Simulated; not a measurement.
# Sr2AlO: from a guess to a relaxed structure, part 3 of 3

Aim: relax a trial structure of Sr2AlO and see where it ends.

DFT PBE, scalar-relativistic, plane waves, PAW. Earlier steps stand in the parts before.

## (6) Full relaxation

The end of the coarse run is made exact in the group found at a tolerance of 0.06 Å and reduced to its primitive cell.

The input, input.yaml:

```yaml
crystal:
  lattice:
    - [4.1778203098, 0.0, 0.0]
    - [-2.0889101549, 3.6180985208, 0.0]
    - [0.0, 0.0, 10.8301557803]
  atoms:
    - { symbol: Sr, position: [0.0, 0.0, 0.694094452] }
    - { symbol: Sr, position: [0.0, 0.0, 0.305905548] }
    - { symbol: Al, position: [0.0, 0.0, 0.0] }
    - { symbol: O, position: [0.0, 0.0, 0.5] }
basis:
  ecutwfc: 420
kpoints:
  mp_grid: { grid: [12, 12, 6] }
hamiltonian:
  xc: pbe
scf:
  occupations: { method: gaussian, width: 0.1 }
output:
  forces: true
  stress: true
  eigenvalues: true
  write_density: true
  write_potential: true
  elf: true
  volumetric_format: npy
relax:
  adjacent_minimum: "off"
  f_tol: 0.01
  max_steps: 80
  cell: { stress_tol: 0.05 }
```

Started as:

```bash
$ dft run input.yaml --threads 1 --pin off --max-ram 2560MiB --backend cpu --events-out ev --progress --plain --runs-dir out
```

The program printed:

```text
Warning: RAYON_NUM_THREADS=1 ignored (pool sized by the plan → 1); use --threads N
Engine: dft, aarch64-unknown-linux-gnu
Pseudopotentials: kind: paw
Pseudopotential: Sr, paw, valence charge 10, recommended cutoff 420 eV (normal), Sr.paw
Pseudopotential: Al, paw, valence charge 3, recommended cutoff 420 eV (normal), Al.paw
Pseudopotential: O, paw, valence charge 6, recommended cutoff 420 eV (normal), O.paw
Functional definition: PBE
  parameter kappa = 0.804
  parameter beta = 0.06672455060314922
  exchange = pbe_x(kappa = kappa, mu = beta*pi^2/3)
  correlation = pbe_c(beta = beta)
Crystal: 4 atoms, lattice volume = 163.706 Å³
Basis set: ecut = 420 eV, 3163 PW (Γ), exchange–correlation on 60×60×150 points (8 copies of the dense FFT grid, shifted against one another)
Bands: 19, of which v1, the nominal top of the filled ones, is band 15 counted from 1 (14 counted from 0)
Symmetry: 24 space group operations
Space group: P6/mmm (ITA 191), of the structure as read, at distance tolerance 5.5e-5 Å
k-points: 76 of 864
Non-local potential: Sr, projectors of the file, l = 0: 3, l = 1: 2, l = 2: 2
Non-local potential: Al, projectors of the file, l = 0: 2, l = 1: 2, l = 2: 1
Non-local potential: O, projectors of the file, l = 0: 2, l = 1: 2, l = 2: 1
PAW form: soft (Blöchl's): semilocal exchange-correlation on the pseudo side does not see the compensation charge
PAW one-centre angular grid: Sr, 110 points (default); XC on 64 Gauss nodes
PAW one-centre angular grid: Al, 110 points (default); XC on 64 Gauss nodes
PAW one-centre angular grid: O, 110 points (default); XC on 64 Gauss nodes
Initial density: superposition of atomic densities (neutral atoms: chi_scale 0, normalization atom), corrected by the library's trained network
Initial wavefunctions: pseudopotential atomic-orbital guess
Functional: x = pbe(κ = 0.804, μ = 0.2195149727645171), c = pbe(β = 0.06672455060314922)
SCF iter   1: F=—  HF=-8192.416503 eV  |F-HF|=—  |Δ(HF+E_count)|=         —  Δρ=3.61e-3  dr2=5.21e-2  ethr=1.77e-3  ⟨swp⟩=8.8  Hψ=10142  notcnv=0
preconditioner: auto → Kerker (q_TF=auto, 2.045 Å⁻¹)  [metal: Δε(μ)=0.005 eV  Ē_g=3.464 eV  σ=0.100 eV  W_gap=0.03  n_scr=24 (ndim 8)  ℏωp=9.6 eV  f_vac=0.000  D(μ)=2.46/eV (n_scr^D=4)]
SCF iter   2: F=—  HF=-8192.413705 eV  |F-HF|=—  |Δ(HF+E_count)|=   2.80e-3  Δρ=2.08e-3  dr2=2.27e-2  ethr=1.80e-4  ⟨swp⟩=1.4  Hψ=2138  notcnv=0
SCF iter   3: F=—  HF=-8192.413787 eV  |F-HF|=—  |Δ(HF+E_count)|=   8.14e-5  Δρ=2.49e-3  dr2=2.04e-2  ethr=7.84e-5  ⟨swp⟩=2.0  Hψ=1729  notcnv=0
SCF iter   4: F=—  HF=-8192.411319 eV  |F-HF|=—  |Δ(HF+E_count)|=   2.47e-3  Δρ=6.01e-4  dr2=2.61e-3  ethr=7.02e-5  ⟨swp⟩=2.0  Hψ=1669  notcnv=0
SCF iter   5: F=—  HF=-8192.410946 eV  |F-HF|=—  |Δ(HF+E_count)|=   3.73e-4  Δρ=2.12e-4  dr2=4.10e-4  ethr=9.00e-6  ⟨swp⟩=1.6  Hψ=1533  notcnv=0
SCF iter   6: F=—  HF=-8192.410915 eV  |F-HF|=—  |Δ(HF+E_count)|=   3.06e-5  Δρ=9.74e-5  dr2=5.72e-5  ethr=1.41e-6  ⟨swp⟩=2.6  Hψ=2214  notcnv=0
SCF iter   7: F=—  HF=-8192.411140 eV  |F-HF|=—  |Δ(HF+E_count)|=   2.25e-4  Δρ=2.98e-5  dr2=3.74e-6  ethr=1.97e-7  ⟨swp⟩=2.0  Hψ=1828  notcnv=0
SCF iter   8: F=—  HF=-8192.411140 eV  |F-HF|=—  |Δ(HF+E_count)|=   3.81e-7  Δρ=9.27e-6  dr2=2.93e-7  ethr=1.29e-8  ⟨swp⟩=2.1  Hψ=1988  notcnv=0
SCF iter   9: F=-8192.411140 eV  HF=-8192.411140 eV  |F-HF|=5.62e-10  |Δ(HF+E_count)|=   8.48e-8  Δρ=2.93e-6  dr2=1.72e-8  ethr=3.45e-10  ⟨swp⟩=12.3  Hψ=12599  notcnv=0
SCF 1 converged in 9 iterations: F = -8192.411140 eV  dr2 = 1.72e-8
relax step   1: F+E_penalty+E_count = -8192.41114046 eV  Δ(F+E_penalty+E_count) = +0.000e0 eV  max|allowed force component| = 5.024e-2 eV/Å  Δτ_max = 0.0000 Å  P = +0.230 GPa  Ω = 163.706 Å³  (9 SCF iters, dr2 threshold 1.00e-7 eV, accepted)
Crystal: 4 atoms, lattice volume = 165.183 Å³
Initial density: handed on by an earlier stage of this run
Initial wavefunctions: those handed on with the density
iter 1 solved again at ethr=2.17e-5 eV; its pass at ethr=3.10e-3 eV (dr2=6.30e-3 eV) is discarded
SCF iter   1: F=—  HF=-8192.413723 eV  |F-HF|=—  |Δ(HF+E_count)|=         —  Δρ=1.03e-3  dr2=6.93e-3  ethr=2.17e-5  ⟨swp⟩=3.0  Hψ=9303  notcnv=0
preconditioner: auto → Kerker (q_TF=auto, 2.042 Å⁻¹)  [metal: Δε(μ)=0.016 eV  Ē_g=3.532 eV  σ=0.100 eV  W_gap=0.09  n_scr=24 (ndim 8)  ℏωp=9.6 eV  f_vac=0.000  D(μ)=2.86/eV (n_scr^D=12)]
SCF iter   2: F=—  HF=-8192.413163 eV  |F-HF|=—  |Δ(HF+E_count)|=   5.59e-4  Δρ=5.95e-4  dr2=2.17e-3  ethr=2.17e-5  ⟨swp⟩=2.0  Hψ=1672  notcnv=0
SCF iter   3: F=—  HF=-8192.412980 eV  |F-HF|=—  |Δ(HF+E_count)|=   1.83e-4  Δρ=3.51e-4  dr2=1.43e-3  ethr=7.48e-6  ⟨swp⟩=2.0  Hψ=1699  notcnv=0
SCF iter   4: F=—  HF=-8192.412806 eV  |F-HF|=—  |Δ(HF+E_count)|=   1.75e-4  Δρ=1.44e-4  dr2=1.39e-4  ethr=4.95e-6  ⟨swp⟩=2.1  Hψ=1658  notcnv=0
SCF iter   5: F=—  HF=-8192.412993 eV  |F-HF|=—  |Δ(HF+E_count)|=   1.87e-4  Δρ=1.40e-4  dr2=6.09e-5  ethr=4.81e-7  ⟨swp⟩=2.0  Hψ=2066  notcnv=0
SCF iter   6: F=—  HF=-8192.412986 eV  |F-HF|=—  |Δ(HF+E_count)|=   7.19e-6  Δρ=4.92e-5  dr2=5.05e-6  ethr=2.10e-7  ⟨swp⟩=2.1  Hψ=1876  notcnv=0
SCF iter   7: F=—  HF=-8192.412986 eV  |F-HF|=—  |Δ(HF+E_count)|=   9.46e-8  Δρ=1.76e-5  dr2=5.99e-7  ethr=1.74e-8  ⟨swp⟩=2.3  Hψ=2015  notcnv=0
SCF iter   8: F=-8192.412986 eV  HF=-8192.412986 eV  |F-HF|=1.02e-9  |Δ(HF+E_count)|=   9.82e-8  Δρ=2.43e-6  dr2=2.71e-8  ethr=1.38e-9  ⟨swp⟩=12.2  Hψ=12228  notcnv=0
SCF 2 converged in 8 iterations: F = -8192.412986 eV  dr2 = 2.71e-8
relax step   2: F+E_penalty+E_count = -8192.41298624 eV  Δ(F+E_penalty+E_count) = -1.846e-3 eV  max|allowed force component| = 2.703e-2 eV/Å  Δτ_max = 0.0079 Å  P = +0.121 GPa  Ω = 165.183 Å³  energy of the carried Pulay correction = -6.906e-4 eV  (8 SCF iters, dr2 threshold 4.00e-7 eV, accepted)
Crystal: 4 atoms, lattice volume = 166.735 Å³
Basis set: ecut = 420 eV, 3175 PW (Γ), exchange–correlation on 60×60×150 points (8 copies of the dense FFT grid, shifted against one another)
iter 1 solved again at ethr=2.85e-5 eV; its pass at ethr=3.10e-3 eV (dr2=8.26e-3 eV) is discarded
SCF iter   1: F=—  HF=-8192.414448 eV  |F-HF|=—  |Δ(HF+E_count)|=         —  Δρ=1.15e-3  dr2=9.23e-3  ethr=2.85e-5  ⟨swp⟩=3.0  Hψ=9127  notcnv=0
preconditioner: auto → Kerker (q_TF=auto, 2.038 Å⁻¹)  [metal: Δε(μ)=0.002 eV  Ē_g=3.525 eV  σ=0.100 eV  W_gap=0.01  n_scr=24 (ndim 8)  ℏωp=9.5 eV  f_vac=0.000  D(μ)=2.93/eV (n_scr^D=12)]
SCF iter   2: F=—  HF=-8192.413711 eV  |F-HF|=—  |Δ(HF+E_count)|=   7.37e-4  Δρ=6.61e-4  dr2=2.91e-3  ethr=2.85e-5  ⟨swp⟩=2.0  Hψ=1672  notcnv=0
SCF iter   3: F=—  HF=-8192.413462 eV  |F-HF|=—  |Δ(HF+E_count)|=   2.48e-4  Δρ=4.50e-4  dr2=1.92e-3  ethr=1.00e-5  ⟨swp⟩=2.0  Hψ=1791  notcnv=0
SCF iter   4: F=—  HF=-8192.413229 eV  |F-HF|=—  |Δ(HF+E_count)|=   2.33e-4  Δρ=1.58e-4  dr2=1.79e-4  ethr=6.61e-6  ⟨swp⟩=2.1  Hψ=1704  notcnv=0
SCF iter   5: F=—  HF=-8192.413380 eV  |F-HF|=—  |Δ(HF+E_count)|=   1.51e-4  Δρ=1.35e-4  dr2=6.42e-5  ethr=6.18e-7  ⟨swp⟩=2.0  Hψ=2171  notcnv=0
SCF iter   6: F=—  HF=-8192.413372 eV  |F-HF|=—  |Δ(HF+E_count)|=   7.77e-6  Δρ=3.75e-5  dr2=4.32e-6  ethr=2.22e-7  ⟨swp⟩=2.3  Hψ=1997  notcnv=0
SCF iter   7: F=—  HF=-8192.413373 eV  |F-HF|=—  |Δ(HF+E_count)|=   6.52e-7  Δρ=1.82e-5  dr2=6.13e-7  ethr=1.49e-8  ⟨swp⟩=2.3  Hψ=1990  notcnv=0
SCF iter   8: F=-8192.413373 eV  HF=-8192.413373 eV  |F-HF|=8.62e-10  |Δ(HF+E_count)|=   1.64e-7  Δρ=2.82e-6  dr2=3.49e-8  ethr=6.61e-10  ⟨swp⟩=12.1  Hψ=12291  notcnv=0
SCF 3 converged in 8 iterations: F = -8192.413373 eV  dr2 = 3.49e-8
relax step   3: F+E_penalty+E_count = -8192.41337291 eV  Δ(F+E_penalty+E_count) = -3.867e-4 eV  max|allowed force component| = 2.369e-3 eV/Å  Δτ_max = 0.0096 Å  P = +0.004 GPa  Ω = 166.735 Å³  energy of the carried Pulay correction = -1.410e-3 eV  (8 SCF iters, dr2 threshold 1.92e-7 eV, accepted)
Initial wavefunctions: pseudopotential atomic-orbital guess (no wavefunctions were taken with the density)
iter 1 solved again at ethr=2.86e-7 eV; its pass at ethr=3.10e-3 eV (dr2=8.30e-5 eV) is discarded
SCF iter   1: F=—  HF=-8192.414896 eV  |F-HF|=—  |Δ(HF+E_count)|=         —  Δρ=6.75e-5  dr2=9.80e-7  ethr=2.86e-7  ⟨swp⟩=3.8  Hψ=14804  notcnv=0
preconditioner: auto → Kerker (q_TF=auto, 2.038 Å⁻¹)  [metal: Δε(μ)=0.020 eV  Ē_g=3.501 eV  σ=0.100 eV  W_gap=0.11  n_scr=24 (ndim 8)  ℏωp=9.5 eV  f_vac=0.000  D(μ)=2.89/eV (n_scr^D=12)]
SCF iter   2: F=—  HF=-8192.414932 eV  |F-HF|=—  |Δ(HF+E_count)|=   3.57e-5  Δρ=3.28e-5  dr2=3.71e-7  ethr=3.38e-9  ⟨swp⟩=2.1  Hψ=2547  notcnv=0
SCF iter   3: F=—  HF=-8192.414947 eV  |F-HF|=—  |Δ(HF+E_count)|=   1.54e-5  Δρ=1.56e-5  dr2=5.61e-8  ethr=1.28e-9  ⟨swp⟩=2.0  Hψ=1706  notcnv=0
SCF iter   4: F=—  HF=-8192.414951 eV  |F-HF|=—  |Δ(HF+E_count)|=   3.78e-6  Δρ=1.49e-6  dr2=5.76e-9  ethr=1.94e-10  ⟨swp⟩=2.0  Hψ=2364  notcnv=0
SCF iter   5: F=—  HF=-8192.414951 eV  |F-HF|=—  |Δ(HF+E_count)|=   1.71e-9  Δρ=6.22e-7  dr2=2.27e-9  ethr=1.99e-11  ⟨swp⟩=2.0  Hψ=1717  notcnv=0
SCF iter   6: F=—  HF=-8192.414951 eV  |F-HF|=—  |Δ(HF+E_count)|=   1.10e-9  Δρ=2.66e-7  dr2=4.20e-10  ethr=7.84e-12  ⟨swp⟩=2.0  Hψ=1864  notcnv=0
SCF iter   7: F=—  HF=-8192.414951 eV  |F-HF|=—  |Δ(HF+E_count)|=  7.28e-12  Δρ=1.30e-7  dr2=1.34e-10  ethr=1.45e-12  ⟨swp⟩=1.3  Hψ=1472  notcnv=0
SCF iter   8: F=-8192.414951 eV  HF=-8192.414951 eV  |F-HF|=1.82e-12  |Δ(HF+E_count)|=  2.18e-11  Δρ=3.63e-8  dr2=2.95e-12  ethr=1.00e-12  ⟨swp⟩=6.4  Hψ=8133  notcnv=0
SCF 4 converged in 8 iterations: F = -8192.414951 eV  dr2 = 2.95e-12
relax step   4: F+E_penalty+E_count = -8192.41495119 eV  Δ(F+E_penalty+E_count) = -1.578e-3 eV  max|allowed force component| = 2.678e-3 eV/Å  Δτ_max = 0.0000 Å  P = +0.020 GPa  Ω = 166.735 Å³  stress off target by 3.58e-2 GPa  SCF on the basis re-selected at this cell (its energy is not comparable with the rows above)  (8 SCF iters)
basis re-selected at this cell: Δ(F+E_penalty+E_count) = -1.578e-3 eV, ΔP = +0.016 GPa vs the last step (what re-selecting the basis moved, of the pressure what is left beyond the Pulay correction that the steps carried, after the strain that the cell walked since its last selection, with what the two solves' SCF thresholds leave and, on support functions, any second-order correction that the steps lacked; it is no measure of the basis error at this ecutwfc). This SCF's stress stands 3.58e-2 GPa from its target on what of the cell is left free (relax.cell.stress_tol is 5.00e-2 GPa) and its largest allowed force component is 2.68e-3 eV/Å (relax.f_tol is 1.00e-2 eV/Å): within both
SCF converged after 8 iterations
Free energy (F): -8192.414951 eV
Harris-Foulkes:  -8192.414951 eV  (|F-HF|=1.82e-12)
Internal energy: -8192.400514 eV  (E = F + TS)
E sigma→0 (E₀):  -8192.407732 eV
Entropy (-TS):   -0.014438 eV (-3.609 meV/atom)
Fermi energy:    3.157981 eV
--- Per-component energies (eV) ---
  E_band       = -312.308187
  E_kinetic    = 681.001641
  E_local      = -2803.532039  (includes V_loc(G=0)·N_el)
  E_nonlocal   = 463.643976
  E_hartree    = 953.374740
  E_xc         = -455.227991
  E_vxc        = -440.468912  (∫ρ·V_xc dr)
  E_paw        = -6014.002727  (= ΣΔE_a)
  E_vpaw       = -119.704697  (= ΣTr[D̂ρ^β])
  E_aug_tail   = 0.002408  (compensation charges beyond the density's cutoff)
  E_ewald      = -1017.660522
  E_smearing   = -0.014438  (= −TS)
  E_closure    = 0.000000  (closes the sum)
  Σ components = -8192.414951   (vs F -8192.414951, Δ=0.00e0)
--- Forces (eV/Å), atoms counted from 1 ---
  atom   1  Sr     0.00000000     0.00000000    -0.00267829
  atom   2  Sr    -0.00000000    -0.00000000     0.00267829
  atom   3  Al    -0.00000000     0.00000000     0.00000000
  atom   4  O      0.00000000    -0.00000000     0.00000000
  max |Σ_I F_I| component: 1.64e-32 eV/Å
--- Stress (GPa, compression-positive) ---
        0.012250       0.000000      -0.000000
        0.000000       0.012250      -0.000000
       -0.000000      -0.000000       0.035841
  P = ⅓ Tr σ = 0.0201 GPa (0.201 kbar)
--- Band table (eV; the first three rows and the last of 76) ---
  k-point 0: bands = ["-32.1687", "-32.1581", "-15.5657", "-14.2505", "-14.2505", "-14.2383", "-14.2383", "-14.2120", "-11.2112", "-1.9105", "0.6231", "1.5425", "1.5425", "1.7934", "1.9775", "3.8312", "6.4774", "6.4774", "6.6141"]
  k-point 1: bands = ["-32.1687", "-32.1581", "-15.5656", "-14.2505", "-14.2505", "-14.2383", "-14.2383", "-14.2123", "-11.2108", "-1.9266", "0.7061", "1.5425", "1.5425", "1.6706", "2.0837", "3.6963", "6.4812", "6.4812", "6.6097"]
  k-point 2: bands = ["-32.1687", "-32.1581", "-15.5654", "-14.2505", "-14.2505", "-14.2383", "-14.2383", "-14.2129", "-11.2099", "-1.9578", "0.9217", "1.4556", "1.5427", "1.5427", "2.2335", "3.4289", "6.4897", "6.4897", "6.6001"]
  k-point 75: bands = ["-32.1545", "-32.1440", "-15.5304", "-14.3821", "-14.3821", "-14.3682", "-14.3682", "-14.1857", "-11.1838", "-0.3068", "1.0380", "1.0380", "1.3646", "2.9922", "2.9922", "3.9684", "4.5469", "4.5469", "5.5010"]
--- Relaxed structure (3 steps of the walk, 3 accepted, 1 SCFs on fresh bases) ---
  F+E_penalty+E_count = -8192.41495119 eV   max|allowed force component| = 2.678e-3 eV/Å   (the final SCF, on the basis selected at the relaxed cell)
  cell:  # Å, volume = 166.7350 Å³
    - [4.197757793043288, 7.844537692437759e-34, -9.805672115547199e-34]
    - [-2.098878896521644, 3.6353648877095877, 9.119923286607707e-19]
    - [-2.5419225497045392e-33, 2.7298922163517324e-18, 10.926003978673792]
  atoms:
    - { symbol: Sr, position: [-4.493547326943508e-20, -8.987094653887007e-20, 0.6924718723631239] }
    - { symbol: Sr, position: [4.493547326943494e-20, 8.987094653886992e-20, 0.3075281276368763] }
    - { symbol: Al, position: [3.067165569026083e-36, 1.1522866519491394e-36, -4.00438255729493e-20] }
    - { symbol: O, position: [-2.407412430484045e-35, -4.81482486096809e-35, 0.5000000000000001] }
```

Wall time 70 s (1 thread of Arm Neoverse V1, shared host); peak memory 0.51 GiB.

Relaxation path:

```
step  energy from step 1 (eV/cell)  largest force component (eV/Å)  pressure (GPa)  volume (Å³)
   1                        0.0000                          0.0502            0.23       163.71
   2                       -0.0018                          0.0270            0.12       165.18
   3                       -0.0022                          0.0024            0.00       166.74
   4                       -0.0038                          0.0027            0.02       166.74
```

Step 1 is the start. Step 4 repeats the geometry before it on a plane-wave basis chosen anew for that cell, so its energy need not be comparable with the rows above.

|  | before | after | change |
| --- | --- | --- | --- |
| a (Å) | 4.178 | 4.198 | +0.5 % |
| b (Å) | 4.178 | 4.198 | +0.5 % |
| c (Å) | 10.830 | 10.926 | +0.9 % |
| volume (Å³/atom) | 40.93 | 41.68 | +1.9 % |
| shortest distance (Å) | 2.102 | 2.103 | 0.0 % |
| space group (0.01 Å) | P6/mmm | P6/mmm | same |

Forces and stress were held to the start's 24 operations: a distortion of lower symmetry was not tested.

Density in a lattice plane of the grid's cell (edges 4.20 and 10.93 Å, at 0.000 of the third edge), which holds Sr and Al and O.

Ten even steps from '0' (0.01 e/Å³) to '9' (7.51 e/Å³):
```
0000000000
0000000000
0000000000
0000000000
3200000002
1310000013
3200000002
0000000000
3100000001
9500000005
3100000001
0000000000
3200000002
1310000013
3200000002
0000000000
0000000000
0000000000
0000000000
0000000000
```
Columns run along the first of these edges and rows up along the second, over one cell in 10 and 20 even steps from the bottom left corner. Atoms in the plane (fractional): Sr at (1.00, 0.69), Sr at (0.00, 0.31), Al at (0.00, 1.00), O at (1.00, 0.50).

ELF in the same plane.

Ten even steps from '0' (0.02) to '9' (0.95):
```
4797313797
9985212589
2222222222
4300131003
9961020169
0683010386
6871000178
2100000001
8863000368
2774101477
8863000368
2100000001
6871000178
0683010386
9961020169
4300131003
2222222222
9985212589
4797313797
9388414883
```
Columns run along the first of these edges and rows up along the second, over one cell in 10 and 20 even steps from the bottom left corner. Atoms in the plane (fractional): Sr at (1.00, 0.69), Sr at (0.00, 0.31), Al at (0.00, 1.00), O at (1.00, 0.50).

Both are smooth fields of the valence electrons: close to the nuclei they are not physical.

The highest ELF values outside the cores: 0.90 in the shell around Al, 1.0 Å from Al; 0.87 beside Al, off the lines to its neighbours, 1.1 Å from Al; 0.83 in the shell around O, 0.6 Å from O.

## (7) Summary of results

The summary covers parts 1 to 3. Changes of volume or cell count from the first structure of part 1.

| quantity | value |
| --- | --- |
| symmetry at the end (tolerance 0.05 Å) | space group P6/mmm (No. 191) |
| conventional cell | a = 4.198 Å, b = 4.198 Å, c = 10.926 Å, α = 90.00°, β = 90.00°, γ = 120.00° |
| volume | 41.68 Å³/atom |
| energy over the elements (uncorrected; H, N, O, F and Cl as molecules) | -0.37 eV/atom |
| gap on the mesh | none (metal) |

The space group P6/mmm (No. 191) is kept, and the volume per atom grows by 79.8 % from the first guess. A negative formation energy is needed for stability but isn't enough; other structures and compounds were not set against it here. No finished test with a distortion of lower symmetry is shown, so the end may be a saddle point. Some metallic runs here have no spin polarisation while others do; where cell and settings agree, the difference is what magnetism gains. Other magnetic orders were not searched.
